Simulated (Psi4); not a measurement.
# C2H3AlF2 (SMILES C=[CH][Al]([F])[F]): SVWN5/def2-SVP

What is the vertical singlet–triplet gap of C2H3AlF2 at SVWN5/def2-SVP? 

Program for the calculation: Psi4 1.11.

2 further runs of the same task are left out: 2 set aside as unsound or not needed. Runs told in other sessions of the task aren't counted.

## (1) The molecule

The species is C2H3AlF2 (8 atoms), meant as a singlet with charge 0. SMILES: `C=[CH][Al]([F])[F]`. The shape is that of a PBE0-D4/def2-TZVP optimisation.

Bond lengths: C1–C2 1.335 Å, C2–Al3 1.916 Å, Al3–F4 1.642 Å, Al3–F5 1.643 Å, C1–H6 1.087 Å, C1–H7 1.088 Å, C2–H8 1.089 Å. Angles: C1–C2–Al3 120.5°, C2–Al3–F4 122.8°, C2–Al3–F5 119.7°, F4–Al3–F5 117.5°, C1–C2–H8 117.7°, Al3–C2–H8 121.8°, C2–C1–H6 122.1°, C2–C1–H7 122.3°, H6–C1–H7 115.6°.

## (2) A single-point energy at SVWN5/def2-SVP

c2h3alf2.dat

```
memory 2.2 GB

molecule {
  0 1
  C      0.445300     0.001300     1.323800
  C     -0.228200    -0.569400     0.322600
  Al    -0.280600     0.251400    -1.407900
  F     -1.090500    -0.401900    -2.677800
  F      0.509600     1.669800    -1.660300
  H      0.981300     0.938700     1.198400
  H      0.494600    -0.438800     2.317600
  H     -0.739400    -1.508200     0.528100
  units angstrom
  symmetry c1
}

set {
  basis                def2-SVP
  reference            rks
  puream               true
  e_convergence        1e-09
  d_convergence        1e-08
  scf_type             pk
  dft_radial_points    99
  dft_spherical_points 590
}

e = energy('scf', dft_functional={"name": "SVWN5", "x_functionals": {"LDA_X": {}}, "c_functionals": {"LDA_C_VWN": {}}})
```

On the command line:

```console
$ psi4 c2h3alf2.dat c2h3alf2.out -n 1
```

c2h3alf2.out:

```text
[...]
  Running in c1 symmetry.
[...]
  Nuclear repulsion =  202.225490550391129
[...]
  Multiplicity = 1
[...]
  Nalpha       = 23
  Nbeta        = 23
[...]
    Number of basis functions: 89
[...]
   @RKS iter   1:  -516.46143658467076   -3.05866e-01   1.07344e-02 ADIIS/DIIS
[...]
   @RKS iter  13:  -516.91789663352529   -1.25056e-12   1.01483e-09 DIIS
[...]
    Orbital Energies [Eh]
    ---------------------
    Doubly Occupied:
       1A    -55.125343     2A    -24.058926     3A    -24.058768
       4A     -9.813044     5A     -9.796188     6A     -3.927729
       7A     -2.564736     8A     -2.560405     9A     -2.557156
      10A     -1.015721    11A     -1.006772    12A     -0.691948
      13A     -0.516067    14A     -0.434780    15A     -0.411509
      16A     -0.381955    17A     -0.375936    18A     -0.360179
      19A     -0.352385    20A     -0.342655    21A     -0.334357
      22A     -0.280960    23A     -0.276772
[...]
  @RKS Final Energy:  -516.91789663352529
   => Energetics <=
    Nuclear Repulsion Energy =            202.2254905503911289
    One-Electron Energy =               -1122.7542083724822533
    Two-Electron Energy =                 452.1139118981446927
    DFT Exchange-Correlation Energy =     -48.5030907095788351
    Empirical Dispersion Energy =           0.0000000000000000
    VV10 Nonlocal Energy =                  0.0000000000000000
    Total Energy =                       -516.9178966335252881
[...]
 Multipole Moments:
 ------------------------------------------------------------------------------------
     Multipole            Electronic (a.u.)      Nuclear  (a.u.)        Total (a.u.)
 ------------------------------------------------------------------------------------
 L = 1.  Multiply by 2.5417464519 to convert [e a0] to [Debye]
 Dipole X            :         -1.4213420            1.4983895            0.0770474
 Dipole Y            :          2.0604350           -2.3740520           -0.3136170
 Dipole Z            :         -8.3493226            9.1874944            0.8381718
 Magnitude           :                                                    0.8982338
[...]
```

Run time: 9.6 s. Hardware: 1 thread of Intel Xeon Platinum 8488C (Sapphire Rapids), shared host; peak memory 0.56 GiB.

## (3) The triplet at the same level

calc.dat

```
memory 2200 mb

molecule {
  0 3
  C      0.445300     0.001300     1.323800
  C     -0.228200    -0.569400     0.322600
  Al    -0.280600     0.251400    -1.407900
  F     -1.090500    -0.401900    -2.677800
  F      0.509600     1.669800    -1.660300
  H      0.981300     0.938700     1.198400
  H      0.494600    -0.438800     2.317600
  H     -0.739400    -1.508200     0.528100
  symmetry c1
  no_reorient
  no_com
}

set basis def2-SVP
set reference uks
set puream true
set e_convergence 1e-09
set d_convergence 1e-08
set scf_type pk
set dft_radial_points 99
set dft_spherical_points 590
set maxiter 100

e, wfn = energy('scf', dft_functional={"name": "SVWN5", "x_functionals": {"LDA_X": {}}, "c_functionals": {"LDA_C_VWN": {}}}, return_wfn=True)
oeprop(wfn, 'LOWDIN_CHARGES', 'DIPOLE', 'MAYER_INDICES')
```

On the command line:

```console
$ psi4 -i calc.dat -o calc.out -n 1
```

calc.out:

```text
[...]
  Running in c1 symmetry.
[...]
  Nuclear repulsion =  202.225490550391129
[...]
  Multiplicity = 3
[...]
  Nalpha       = 24
  Nbeta        = 22
[...]
    Number of basis functions: 89
[...]
   @UKS iter   1:  -516.31939255692714   -1.63822e-01   1.03685e-02 ADIIS/DIIS
[...]
   @UKS iter  13:  -516.75053640851661   -4.88853e-12   7.66347e-09 DIIS
[...]
   @S^2 Observed:                2.003306647E+00
[...]
    Orbital Energies [Eh]
    ---------------------
    Alpha Occupied:
       1A    -55.114564     2A    -24.055943     3A    -24.050952
       4A     -9.829266     5A     -9.821601     6A     -3.917827
       7A     -2.554262     8A     -2.550758     9A     -2.547684
      10A     -1.011000    11A     -1.000915    12A     -0.737980
      13A     -0.535947    14A     -0.453932    15A     -0.417082
      16A     -0.394029    17A     -0.374717    18A     -0.357281
      19A     -0.351187    20A     -0.337378    21A     -0.330757
      22A     -0.329629    23A     -0.296374    24A     -0.121931
    Alpha Virtual:
      25A     -0.050781    26A     -0.015431    27A      0.024742
[...]
  @UKS Final Energy:  -516.75053640851661
   => Energetics <=
    Nuclear Repulsion Energy =            202.2254905503911289
    One-Electron Energy =               -1122.5153049997570633
    Two-Electron Energy =                 452.0753908378533197
    DFT Exchange-Correlation Energy =     -48.5361127970040087
    Empirical Dispersion Energy =           0.0000000000000000
    VV10 Nonlocal Energy =                  0.0000000000000000
    Total Energy =                       -516.7505364085166093
  UHF NO Occupations:
  HONO-2 :   22  A 1.9993471
  HONO-1 :   23  A 1.0000000
[...]
 Multipole Moments:
 ------------------------------------------------------------------------------------
     Multipole            Electronic (a.u.)      Nuclear  (a.u.)        Total (a.u.)
 ------------------------------------------------------------------------------------
 L = 1.  Multiply by 2.5417464519 to convert [e a0] to [Debye]
 Dipole X            :         13.0090142          -12.9196796            0.0893346
 Dipole Y            :        -19.8115069           19.3931254           -0.4183815
 Dipole Z            :         83.1343554          -82.0577665            1.0765889
 Magnitude           :                                                    1.1584763
[...]
```

Wall time 16 s (1 thread of Intel Xeon Platinum 8488C (Sapphire Rapids), shared host); peak memory 0.56 GiB.

## (4) What came out

Level: SVWN5/def2-SVP.

| quantity | value |
| --- | --- |
| singlet: total energy | -516.91790 Eh |
| singlet: dipole moment | 2.28 D |
| singlet: HOMO energy | -7.53 eV |
| singlet: LUMO energy | -2.33 eV |
| singlet: HOMO–LUMO gap | 5.20 eV |
| triplet: total energy | -516.75054 Eh |
| triplet: dipole moment | 2.94 D |
| triplet: HOMO energy (highest over α and β) | -3.32 eV |
| triplet: ⟨S²⟩ | 2.003 |
| vertical energy of the triplet above the singlet | 4.554 eV |

**Reading.** At this shape the triplet lies 4.55 eV (105 kcal/mol) above the singlet.
